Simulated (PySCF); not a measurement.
# C₄N₄V−: ligand-field states, part 2 of 2

PySCF 2.14.0. Atoms count from 0.

### 6 Ligand-field states: state-averaged CASSCF (angle to the S4 axis at 65°)

The job: settings as JSON, then the geometry in Å.

```
{"job": {"kind": "lf", "basis": {"metal": "x2c-TZVPall", "ligand": "x2c-SVPall"}, "nevpt": true, "reuse": true}, "charge": -1, "metal": "V", "open_shell": "d2"}
V      0.000000     0.000000     0.000000
C      1.230444     1.230444     0.811427
N      1.977042     1.977042     1.303777
C     -1.230444    -1.230444     0.811427
N     -1.977042    -1.977042     1.303777
C     -1.230444     1.230444    -0.811427
N     -1.977042     1.977042    -1.303777
C      1.230444    -1.230444    -0.811427
N      1.977042    -1.977042    -1.303777
```

Level: state-averaged CASSCF of the metal d shell, SC-NEVPT2 on the averaged canonical orbitals, state-interaction spin-orbit coupling.

Output:

```text
basis functions 160, electrons 76, active (2e, 5o)
start from the orbitals of the previous structure
stage 1: DIIS on the effective Fock matrix, level shift 0.30
cycle   1  E = -1310.2526314747  dE = -1.310e+03  max|g| = 1.973e+00
cycle   2  E = -1316.1133484930  dE = -5.861e+00  max|g| = 7.796e-01
cycle   3  E = -1316.9529315022  dE = -8.396e-01  max|g| = 6.042e-01
cycle   4  E = -1317.1211057855  dE = -1.682e-01  max|g| = 3.484e-01
cycle   5  E = -1317.2225081244  dE = -1.014e-01  max|g| = 9.482e-02
cycle   6  E = -1317.2437021599  dE = -2.119e-02  max|g| = 5.830e-02
cycle   7  E = -1317.2524604557  dE = -8.758e-03  max|g| = 3.533e-02
cycle   8  E = -1317.2536903070  dE = -1.230e-03  max|g| = 3.241e-02
cycle   9  E = -1317.2543576968  dE = -6.674e-04  max|g| = 2.147e-02
cycle  10  E = -1317.2546096560  dE = -2.520e-04  max|g| = 2.741e-02
cycle  11  E = -1317.2545223955  dE =  8.726e-05  max|g| = 2.975e-02
cycle  12  E = -1317.2548103165  dE = -2.879e-04  max|g| = 2.500e-02
cycle  13  E = -1317.2551173125  dE = -3.070e-04  max|g| = 1.659e-02
cycle  14  E = -1317.2552825799  dE = -1.653e-04  max|g| = 9.489e-03
cycle  15  E = -1317.2553176374  dE = -3.506e-05  max|g| = 7.453e-03
cycle  16  E = -1317.2553291826  dE = -1.155e-05  max|g| = 6.972e-03
cycle  17  E = -1317.2553379807  dE = -8.798e-06  max|g| = 6.348e-03
cycle  18  E = -1317.2553417377  dE = -3.757e-06  max|g| = 5.909e-03
cycle  19  E = -1317.2553476764  dE = -5.939e-06  max|g| = 4.859e-03
cycle  20  E = -1317.2553511823  dE = -3.506e-06  max|g| = 4.152e-03
cycle  21  E = -1317.2553545148  dE = -3.332e-06  max|g| = 4.010e-03
cycle  22  E = -1317.2553573002  dE = -2.785e-06  max|g| = 3.619e-03
cycle  23  E = -1317.2553584662  dE = -1.166e-06  max|g| = 3.540e-03
cycle  24  E = -1317.2553595802  dE = -1.114e-06  max|g| = 3.234e-03
cycle  25  E = -1317.2553602450  dE = -6.648e-07  max|g| = 3.088e-03
cycle  26  E = -1317.2553603438  dE = -9.880e-08  max|g| = 3.108e-03
stage 2: quasi-Newton rotations from the point of smallest gradient
cycle  28  E = -1317.2553638288  dE = -3.584e-06  max|g| = 7.107e-04
cycle  29  E = -1317.2553649759  dE = -1.147e-06  max|g| = 4.099e-04
cycle  30  E = -1317.2553651584  dE = -1.824e-07  max|g| = 8.048e-05
cycle  31  E = -1317.2553651783  dE = -1.995e-08  max|g| = 5.868e-05
cycle  32  E = -1317.2553651878  dE = -9.468e-09  max|g| = 2.709e-05
cycle  33  E = -1317.2553651911  dE = -3.289e-09  max|g| = 1.188e-05
cycle  34  E = -1317.2553651918  dE = -7.008e-10  max|g| = 3.097e-06
converged average energy = -1317.2553651918

 mult deg   label        CASSCF/cm-1   NEVPT2/cm-1
   3   1   3B1                 0.0           0.0
   3   2   3E               7423.3        8081.7
   1   1   1B1             12127.8        9908.7
   1   1   1A1             13019.6       10596.9
   3   2   3E              14732.4       13873.9
   3   1   3A2             14715.4       16155.4
   1   1   1A1             20743.1       17776.3
   1   2   1E              19782.1       18368.9
   1   2   1E              21950.0       20277.8
   3   1   3B2             19862.5       20667.2
   1   1   1B1             25603.9       25042.4
   1   1   1B2             26494.3       25750.1
   3   1   3A2             31004.1       28500.2
   3   2   3E              30974.5       30902.1
   1   1   1B2             33521.4       32153.5
   1   1   1A2             35089.9       32916.5
   1   1   1A1             37587.6       34214.7
   1   2   1E              41082.5       39436.5
   1   1   1A1             61478.1       55630.7

spin-orbit levels / cm-1
      0.00  x1  3B1 1.00
      1.45  x2  3B1 1.00
   8070.34  x1  3E 1.00
   8075.90  x1  3E 0.99
   8079.08  x1  3E 1.00
   8088.55  x2  3E 1.00
   8099.79  x1  3E 1.00
   9902.21  x1  1B1 0.99
  10616.12  x1  1A1 0.99
  13846.39  x1  3E 1.00
  13858.44  x1  3E 1.00
  13877.86  x2  3E 1.00
  13911.80  x1  3E 1.00
  13916.55  x1  3E 1.00
  16157.41  x2  3A2 0.99
  16167.81  x1  3A2 0.99
  17788.97  x1  1A1 1.00
  18385.27  x2  1E 0.99
  20283.82  x2  1E 1.00
  20674.67  x1  3B2 1.00
  20675.61  x2  3B2 1.00
  25053.24  x1  1B1 1.00
  25755.36  x1  1B2 1.00
  28503.25  x1  3A2 1.00
  28505.18  x2  3A2 1.00
  30893.62  x1  3E 0.98
  30908.91  x1  3E 1.00
  30910.37  x1  3E 1.00
  30915.76  x2  3E 1.00
  30917.09  x1  3E 1.00
```

It took 12 s on 1 thread of Arm Neoverse V1, shared host; peak memory 0.38 GiB.

Warnings kept with the result: strongly covalent, metal-shell active space is small for this complex.

In short:

```csv
quantity,value
spin-orbit constant ζ,147 cm⁻¹
```

Powder susceptibility:

```csv
T (K),χT (cm³ K/mol),μ(eff)
2,0.883,2.66
20,0.951,2.76
100,0.964,2.78
300,0.992,2.82
```

### 7 Ligand-field states: state-averaged CASSCF (angle to the S4 axis at 72°)

The job: settings as JSON, then the geometry in Å.

```
{"job": {"kind": "lf", "basis": {"metal": "x2c-TZVPall", "ligand": "x2c-SVPall"}, "nevpt": true, "reuse": true}, "charge": -1, "metal": "V", "open_shell": "d2"}
V      0.000000     0.000000     0.000000
C      1.291197     1.291197     0.593313
N      2.074658     2.074658     0.953317
C     -1.291197    -1.291197     0.593313
N     -2.074658    -2.074658     0.953317
C     -1.291197     1.291197    -0.593313
N     -2.074658     2.074658    -0.953317
C      1.291197    -1.291197    -0.593313
N      2.074658    -2.074658    -0.953317
```

Method: state-averaged CASSCF of the metal d shell, SC-NEVPT2 on the averaged canonical orbitals, state-interaction spin-orbit coupling.

Output:

```text
basis functions 160, electrons 76, active (2e, 5o)
start from the orbitals of the previous structure
stage 1: DIIS on the effective Fock matrix, level shift 0.30
cycle   1  E = -1307.9403718195  dE = -1.308e+03  max|g| = 2.411e+00
cycle   2  E = -1315.7780266034  dE = -7.838e+00  max|g| = 1.022e+00
cycle   3  E = -1316.6920270431  dE = -9.140e-01  max|g| = 8.190e-01
cycle   4  E = -1317.1464693172  dE = -4.544e-01  max|g| = 1.571e-01
cycle   5  E = -1317.2158777508  dE = -6.941e-02  max|g| = 9.306e-02
cycle   6  E = -1317.2308452338  dE = -1.497e-02  max|g| = 5.467e-02
cycle   7  E = -1317.2349189428  dE = -4.074e-03  max|g| = 3.809e-02
cycle   8  E = -1317.2363874080  dE = -1.468e-03  max|g| = 2.369e-02
cycle   9  E = -1317.2371613544  dE = -7.739e-04  max|g| = 1.363e-02
cycle  10  E = -1317.2374539226  dE = -2.926e-04  max|g| = 1.016e-02
...
cycle  34  E = -1317.2377239231  dE = -3.166e-08  max|g| = 2.261e-04
cycle  35  E = -1317.2377239394  dE = -1.634e-08  max|g| = 1.984e-04
cycle  36  E = -1317.2377239517  dE = -1.230e-08  max|g| = 1.583e-04
cycle  37  E = -1317.2377239617  dE = -9.995e-09  max|g| = 1.237e-04
cycle  38  E = -1317.2377239671  dE = -5.368e-09  max|g| = 9.267e-05
cycle  39  E = -1317.2377239811  dE = -1.402e-08  max|g| = 5.140e-05
cycle  40  E = -1317.2377239845  dE = -3.401e-09  max|g| = 3.783e-05
stage 2: quasi-Newton rotations from the point of smallest gradient
cycle  42  E = -1317.2377239868  dE = -2.279e-09  max|g| = 1.306e-05
cycle  43  E = -1317.2377239872  dE = -4.138e-10  max|g| = 1.032e-05
cycle  44  E = -1317.2377239873  dE = -1.614e-10  max|g| = 1.659e-06
converged average energy = -1317.2377239873

 mult deg   label        CASSCF/cm-1   NEVPT2/cm-1
   3   1   3B1                 0.0           0.0
   3   2   3E               4049.1        4759.1
   1   1   1B1             11353.9        9521.7
   3   1   3A2              8396.1        9846.5
   1   1   1A1             12866.8       10667.9
   3   2   3E              11735.3       10706.1
   1   2   1E              16513.9       15144.7
   1   1   1A1             18712.1       16513.1
   1   2   1E              19023.8       17282.9
   1   1   1B1             20175.2       19358.2
   1   1   1B2             20604.2       19964.7
   3   1   3B2             26606.6       27462.1
   1   1   1A1             36217.5       30854.4
   3   2   3E              34468.2       34743.5
   3   1   3A2             38059.9       35614.2
   1   1   1B2             39441.2       38147.3
   1   1   1A2             42451.0       40203.0
   1   2   1E              44358.5       42936.1
   1   1   1A1             73514.0       68619.0

spin-orbit levels / cm-1
      0.00  x1  3B1 1.00
      3.61  x2  3B1 1.00
   4758.95  x1  3E 1.00
   4760.36  x1  3E 1.00
   4768.27  x1  3E 1.00
   4770.73  x2  3E 1.00
   4778.47  x1  3E 1.00
   9467.36  x1  1B1 0.95 3E 0.05
   9853.67  x2  3A2 0.99
   9856.72  x1  3A2 0.99
  10592.93  x1  1A1 0.62 3E 0.37
  10693.08  x1  3E 1.00
  10721.36  x2  3E 0.99
  10743.31  x1  3E 1.00
  10756.62  x1  3E 0.95 1B1 0.05
  10842.80  x1  3E 0.62 1A1 0.38
  15162.50  x2  1E 1.00
  16525.53  x1  1A1 1.00
  17294.33  x2  1E 1.00
  19372.18  x1  1B1 1.00
  19979.33  x1  1B2 1.00
  27471.31  x1  3B2 1.00
  27471.67  x2  3B2 1.00
  30867.83  x1  1A1 1.00
  34718.28  x1  3E 1.00
  34733.02  x1  3E 1.00
  34751.66  x2  3E 0.99
  34771.13  x1  3E 0.98
  34782.24  x1  3E 1.00
  35632.61  x2  3A2 0.99
```

Wall time 14 s (1 thread of Arm Neoverse V1, shared host); peak memory 0.38 GiB.

Warnings kept with the result: strongly covalent, metal-shell active space is small for this complex.

In short:

```csv
quantity,value
spin-orbit constant ζ,151 cm⁻¹
```

Powder susceptibility:

```csv
T (K),χT (cm³ K/mol),μ(eff)
2,0.613,2.21
20,0.916,2.71
100,0.941,2.74
300,0.989,2.81
```

### 8 Ligand-field states: state-averaged CASSCF (angle to the S4 axis at 80°)

The job: settings as JSON, then the geometry in Å.

```
{"job": {"kind": "lf", "basis": {"metal": "x2c-TZVPall", "ligand": "x2c-SVPall"}, "nevpt": true, "reuse": true}, "charge": -1, "metal": "V", "open_shell": "d2"}
V      0.000000     0.000000     0.000000
C      1.337019     1.337019     0.333405
N      2.148284     2.148284     0.535705
C     -1.337019    -1.337019     0.333405
N     -2.148284    -2.148284     0.535705
C     -1.337019     1.337019    -0.333405
N     -2.148284     2.148284    -0.535705
C      1.337019    -1.337019    -0.333405
N      2.148284    -2.148284    -0.535705
```

With the program's defaults for keys left out, this is: state-averaged CASSCF of the metal d shell, SC-NEVPT2 on the averaged canonical orbitals, state-interaction spin-orbit coupling.

Output:

```text
basis functions 160, electrons 76, active (2e, 5o)
start from the orbitals of the previous structure
stage 1: DIIS on the effective Fock matrix, level shift 0.30
cycle   1  E = -1306.9371400607  dE = -1.307e+03  max|g| = 2.819e+00
cycle   2  E = -1315.9109124288  dE = -8.974e+00  max|g| = 8.705e-01
cycle   3  E = -1316.8880142783  dE = -9.771e-01  max|g| = 4.744e-01
cycle   4  E = -1317.1203854711  dE = -2.324e-01  max|g| = 1.928e-01
cycle   5  E = -1317.1938515115  dE = -7.347e-02  max|g| = 1.006e-01
cycle   6  E = -1317.2028864868  dE = -9.035e-03  max|g| = 6.905e-02
cycle   7  E = -1317.2091828165  dE = -6.296e-03  max|g| = 4.465e-02
cycle   8  E = -1317.2108615258  dE = -1.679e-03  max|g| = 2.914e-02
cycle   9  E = -1317.2118211272  dE = -9.596e-04  max|g| = 1.845e-02
cycle  10  E = -1317.2124341776  dE = -6.131e-04  max|g| = 1.318e-02
cycle  11  E = -1317.2127231533  dE = -2.890e-04  max|g| = 9.087e-03
cycle  12  E = -1317.2128442650  dE = -1.211e-04  max|g| = 4.903e-03
cycle  13  E = -1317.2128950903  dE = -5.083e-05  max|g| = 3.458e-03
cycle  14  E = -1317.2129202423  dE = -2.515e-05  max|g| = 1.857e-03
cycle  15  E = -1317.2129279165  dE = -7.674e-06  max|g| = 2.290e-03
cycle  16  E = -1317.2129314914  dE = -3.575e-06  max|g| = 2.257e-03
cycle  17  E = -1317.2129336175  dE = -2.126e-06  max|g| = 1.757e-03
cycle  18  E = -1317.2129348880  dE = -1.271e-06  max|g| = 1.431e-03
cycle  19  E = -1317.2129359595  dE = -1.072e-06  max|g| = 1.213e-03
cycle  20  E = -1317.2129363371  dE = -3.776e-07  max|g| = 1.328e-03
cycle  21  E = -1317.2129377521  dE = -1.415e-06  max|g| = 9.933e-04
cycle  22  E = -1317.2129381624  dE = -4.103e-07  max|g| = 8.758e-04
cycle  23  E = -1317.2129385681  dE = -4.057e-07  max|g| = 4.543e-04
cycle  24  E = -1317.2129387053  dE = -1.372e-07  max|g| = 2.872e-04
cycle  25  E = -1317.2129387030  dE =  2.271e-09  max|g| = 3.761e-04
cycle  26  E = -1317.2129386830  dE =  2.000e-08  max|g| = 3.390e-04
cycle  27  E = -1317.2129385786  dE =  1.044e-07  max|g| = 4.968e-04
cycle  28  E = -1317.2129383780  dE =  2.006e-07  max|g| = 6.428e-04
cycle  29  E = -1317.2129380433  dE =  3.348e-07  max|g| = 8.945e-04
cycle  30  E = -1317.2129375063  dE =  5.369e-07  max|g| = 1.217e-03
stage 2: quasi-Newton rotations from the point of smallest gradient
cycle  32  E = -1317.2129388915  dE = -1.862e-07  max|g| = 1.089e-04
cycle  33  E = -1317.2129389241  dE = -3.264e-08  max|g| = 8.328e-05
cycle  34  E = -1317.2129389343  dE = -1.024e-08  max|g| = 3.514e-05
cycle  35  E = -1317.2129389363  dE = -1.939e-09  max|g| = 1.807e-05
cycle  36  E = -1317.2129389370  dE = -7.408e-10  max|g| = 8.745e-06
converged average energy = -1317.2129389370

 mult deg   label        CASSCF/cm-1   NEVPT2/cm-1
   3   1   3B1                 0.0           0.0
   3   2   3E                604.1        1347.4
   3   1   3A2              1936.1        3204.2
   3   2   3E               8664.9        7529.2
   1   1   1B1              9772.5        8579.2
   1   1   1A1             12400.8       10565.8
   1   2   1E              13233.5       11884.2
   1   1   1B2             14207.1       13446.4
   1   1   1A1             16183.7       14288.1
   1   2   1E              16219.3       14370.5
   1   1   1B1             16095.5       14540.9
   1   1   1A1             34650.1       28247.5
   3   1   3B2             34814.0       36530.8
   3   2   3E              39640.7       40952.0
   3   1   3A2             47417.0       45976.8
   1   1   1B2             47391.3       46890.3
   1   2   1E              49216.7       48999.2
   1   1   1A2             51984.8       50668.1
   1   1   1A1             90671.6       88235.2

spin-orbit levels / cm-1
      0.00  x1  3B1 0.97
     16.66  x2  3B1 0.99
   1354.77  x1  3E 0.98
   1380.15  x1  3E 1.00
   1388.70  x1  3E 1.00
   1390.74  x2  3E 0.98
   1415.02  x1  3E 0.97
   3253.43  x2  3A2 0.99
   3268.32  x1  3A2 0.98
   7456.42  x1  3E 0.93 1B1 0.07
   7545.65  x1  3E 1.00
   7567.57  x2  3E 1.00
   7584.59  x1  3E 1.00
   7591.84  x1  3E 1.00
   8706.86  x1  1B1 0.93 3E 0.07
  10614.09  x1  1A1 1.00
  11928.51  x2  1E 1.00
  13489.67  x1  1B2 1.00
  14328.18  x1  1A1 1.00
  14409.55  x2  1E 1.00
  14580.05  x1  1B1 1.00
  28289.68  x1  1A1 1.00
  36563.33  x1  3B2 1.00
  36565.43  x2  3B2 1.00
  40936.53  x1  3E 1.00
  40950.91  x1  3E 1.00
  40994.31  x2  3E 1.00
  41038.72  x1  3E 1.00
  41039.67  x1  3E 1.00
  46015.01  x2  3A2 1.00
```

It took 12 s on 1 thread of Arm Neoverse V1, shared host; peak memory 0.38 GiB.

Warnings kept with the result: strongly covalent, metal-shell active space is small for this complex.

In short:

```csv
quantity,value
spin-orbit constant ζ,160 cm⁻¹
```

Powder susceptibility:

```csv
T (K),χT (cm³ K/mol),μ(eff)
2,0.104,0.91
20,0.645,2.27
100,0.801,2.53
300,0.971,2.79
```

### 9 Ligand-field states: state-averaged CASSCF (angle to the S4 axis at 90°)

The job: settings as JSON, then the geometry in Å.

```
{"job": {"kind": "lf", "basis": {"metal": "x2c-TZVPall", "ligand": "x2c-SVPall"}, "nevpt": true, "reuse": true}, "charge": -1, "metal": "V", "open_shell": "d2"}
V      0.000000     0.000000     0.000000
C      1.357645     1.357645     0.000000
N      2.181424     2.181424     0.000000
C     -1.357645    -1.357645     0.000000
N     -2.181424    -2.181424     0.000000
C     -1.357645     1.357645     0.000000
N     -2.181424     2.181424     0.000000
C      1.357645    -1.357645     0.000000
N      2.181424    -2.181424     0.000000
```

With the program's defaults for keys left out, this is: state-averaged CASSCF of the metal d shell, SC-NEVPT2 on the averaged canonical orbitals, state-interaction spin-orbit coupling.

Output:

```text
basis functions 160, electrons 76, active (2e, 5o)
start from the orbitals of the previous structure
stage 1: DIIS on the effective Fock matrix, level shift 0.30
cycle   1  E = -1305.2721119361  dE = -1.305e+03  max|g| = 3.517e+00
cycle   2  E = -1314.8962564155  dE = -9.624e+00  max|g| = 8.884e-01
cycle   3  E = -1316.6740852886  dE = -1.778e+00  max|g| = 8.480e-01
cycle   4  E = -1317.1126120126  dE = -4.385e-01  max|g| = 1.624e-01
cycle   5  E = -1317.1628135499  dE = -5.020e-02  max|g| = 1.246e-01
cycle   6  E = -1317.1836475496  dE = -2.083e-02  max|g| = 7.223e-02
cycle   7  E = -1317.1887307891  dE = -5.083e-03  max|g| = 5.194e-02
cycle   8  E = -1317.1913689584  dE = -2.638e-03  max|g| = 3.243e-02
cycle   9  E = -1317.1926877096  dE = -1.319e-03  max|g| = 2.275e-02
cycle  10  E = -1317.1934677396  dE = -7.800e-04  max|g| = 2.382e-02
cycle  11  E = -1317.1939889411  dE = -5.212e-04  max|g| = 2.258e-02
cycle  12  E = -1317.1942734443  dE = -2.845e-04  max|g| = 1.828e-02
cycle  13  E = -1317.1944671930  dE = -1.937e-04  max|g| = 1.795e-02
cycle  14  E = -1317.1945559397  dE = -8.875e-05  max|g| = 1.260e-02
cycle  15  E = -1317.1945867146  dE = -3.077e-05  max|g| = 1.261e-02
cycle  16  E = -1317.1945976945  dE = -1.098e-05  max|g| = 1.260e-02
cycle  17  E = -1317.1946245086  dE = -2.681e-05  max|g| = 1.127e-02
cycle  18  E = -1317.1946625867  dE = -3.808e-05  max|g| = 9.472e-03
cycle  19  E = -1317.1946814273  dE = -1.884e-05  max|g| = 8.344e-03
cycle  20  E = -1317.1946993031  dE = -1.788e-05  max|g| = 6.793e-03
cycle  21  E = -1317.1947001802  dE = -8.772e-07  max|g| = 7.108e-03
cycle  22  E = -1317.1946984971  dE =  1.683e-06  max|g| = 7.860e-03
cycle  23  E = -1317.1946951311  dE =  3.366e-06  max|g| = 9.456e-03
cycle  24  E = -1317.1946915567  dE =  3.574e-06  max|g| = 1.213e-02
cycle  25  E = -1317.1946761977  dE =  1.536e-05  max|g| = 1.416e-02
cycle  26  E = -1317.1946514527  dE =  2.474e-05  max|g| = 1.635e-02
stage 2: quasi-Newton rotations from the point of smallest gradient
cycle  28  E = -1317.1947749735  dE = -7.567e-05  max|g| = 1.795e-03
cycle  29  E = -1317.1947844121  dE = -9.439e-06  max|g| = 1.178e-03
cycle  30  E = -1317.1947864666  dE = -2.054e-06  max|g| = 4.118e-04
cycle  31  E = -1317.1947868016  dE = -3.351e-07  max|g| = 1.959e-04
cycle  32  E = -1317.1947868842  dE = -8.258e-08  max|g| = 9.856e-05
cycle  33  E = -1317.1947869126  dE = -2.842e-08  max|g| = 3.542e-05
cycle  34  E = -1317.1947869213  dE = -8.638e-09  max|g| = 1.141e-05
cycle  35  E = -1317.1947869222  dE = -9.679e-10  max|g| = 6.431e-06
converged average energy = -1317.1947869222

 mult deg   label        CASSCF/cm-1   NEVPT2/cm-1
   3   2   3Eg                 0.0           0.0
   3   1   3A2g             -313.0         117.8
   3   1   3B2g             1374.1         533.5
   3   2   3Eg              8275.0        6414.5
   1   1   1B2g             9569.3        7844.2
   1   1   1B1g            11986.9       10396.5
   1   2   1Eg             12748.7       10648.7
   1   1   1A1g            13274.1       10814.3
   1   1   1A1g            16134.7       13411.3
   1   2   1Eg             16071.3       13458.7
   1   1   1B2g            16159.5       13497.2
   1   1   1A1g            35411.1       28161.8
   3   1   3B1g            42137.2       46636.8
   3   2   3Eg             45725.7       49578.8
   1   1   1B1g            54464.4       56833.8
   3   1   3A2g            56501.2       57784.4
   1   2   1Eg             55426.9       58111.2
   1   1   1A2g            61564.8       63035.8
   1   1   1A1g           107480.4      111147.9

spin-orbit levels / cm-1
      0.00  x1  3Eg 0.62 3A2g 0.38
     44.46  x2  3Eg 0.68 3A2g 0.28 3B2g 0.04
     99.85  x1  3Eg 0.88 3B2g 0.12
    188.46  x1  3Eg 1.00
    188.71  x1  3Eg 1.00
    400.43  x2  3A2g 0.71 3Eg 0.23 3B2g 0.06
    489.06  x1  3A2g 0.62 3Eg 0.38
    770.88  x2  3B2g 0.90 3Eg 0.09
    808.00  x1  3B2g 0.88 3Eg 0.12
   6508.47  x1  3Eg 0.96 1B2g 0.04
   6579.28  x1  3Eg 1.00
   6604.03  x2  3Eg 1.00
   6626.69  x1  3Eg 1.00
   6632.61  x1  3Eg 1.00
   8105.45  x1  1B2g 0.96 3Eg 0.04
  10592.37  x1  1B1g 1.00
  10844.83  x2  1Eg 1.00
  11010.98  x1  1A1g 1.00
  13604.39  x1  1A1g 1.00
  13649.75  x2  1Eg 1.00
  13687.81  x1  1B2g 1.00
  28355.60  x1  1A1g 1.00
  46817.08  x1  3B1g 1.00
  46821.18  x2  3B1g 1.00
  49706.22  x1  3Eg 1.00
  49723.61  x1  3Eg 1.00
  49775.05  x2  3Eg 1.00
  49827.92  x1  3Eg 1.00
  49828.30  x1  3Eg 1.00
  57031.02  x1  1B1g 1.00
```

It took 12 s on 1 thread of Arm Neoverse V1, shared host; peak memory 0.38 GiB.

Warnings kept with the result: strongly covalent, metal-shell active space is small for this complex.

In short:

```csv
quantity,value
spin-orbit constant ζ,172 cm⁻¹
```

Powder susceptibility:

```csv
T (K),χT (cm³ K/mol),μ(eff)
2,0.006,0.22
20,0.063,0.71
100,0.406,1.80
300,0.969,2.78
```

### 10 Ligand field across the series

From the NEVPT2 states (cm⁻¹; the spread is that of the fitted one-electron ligand-field levels):

```csv
step,setting,ground state,next state,orbital spread,Racah B,ζ,"μ(eff), 300 K"
2,as given,3A2,1E at 10332,10983,660,145,2.82
3,angle to the S4 axis at 45,3B1,3B2 at 6286,15420,580,146,2.82
4,angle to the S4 axis at 50,3B1,3B2 at 9182,13316,630,145,2.82
5,angle to the S4 axis at 60,3B1,1B1 at 10131,15661,622,146,2.82
6,angle to the S4 axis at 65,3B1,3E at 8082,20485,617,147,2.82
7,angle to the S4 axis at 72,3B1,3E at 4759,28243,630,151,2.81
8,angle to the S4 axis at 80,3B1,3E at 1347,38430,675,160,2.79
9,angle to the S4 axis at 90,3Eg,3A2g at 118,48830,766,172,2.78
```

### 11 What came out

The summary covers parts 1 to 2.

| quantity | value |
| --- | --- |
| spin-orbit constant ζ (step 2, state-averaged CASSCF) | 145 cm⁻¹ |
| ground multiplicity, μ(eff) at 300 K (step 2, 4 donors at 1.92 Å) | 3, 2.82 μB |
| ground multiplicity, μ(eff) at 300 K (step 3, 4 donors at 1.92 Å) | 3, 2.82 μB |
| ground multiplicity, μ(eff) at 300 K (step 4, 4 donors at 1.92 Å) | 3, 2.82 μB |
| ground multiplicity, μ(eff) at 300 K (step 5, 4 donors at 1.92 Å) | 3, 2.82 μB |
| ground multiplicity, μ(eff) at 300 K (step 6, 4 donors at 1.92 Å) | 3, 2.82 μB |
| ground multiplicity, μ(eff) at 300 K (step 7, 4 donors at 1.92 Å) | 3, 2.81 μB |
| ground multiplicity, μ(eff) at 300 K (step 8, 4 donors at 1.92 Å) | 3, 2.79 μB |
| ground multiplicity, μ(eff) at 300 K (step 9, 4 donors at 1.92 Å) | 3, 2.78 μB |

What this shows: In step 2, χT goes from 0.96 at 2 K to 0.99 cm³ K/mol at 300 K: nearly flat, so one level governs the whole range. The spread of the ligand-field levels runs from 10983 cm⁻¹ (as given) to 48830 cm⁻¹ (angle to the S4 axis at 90); μ(eff) at 300 K: 2.78 to 2.82 μB. The bonding is strongly covalent, and an active space of the metal's shell alone is small for it, so these values are rough.
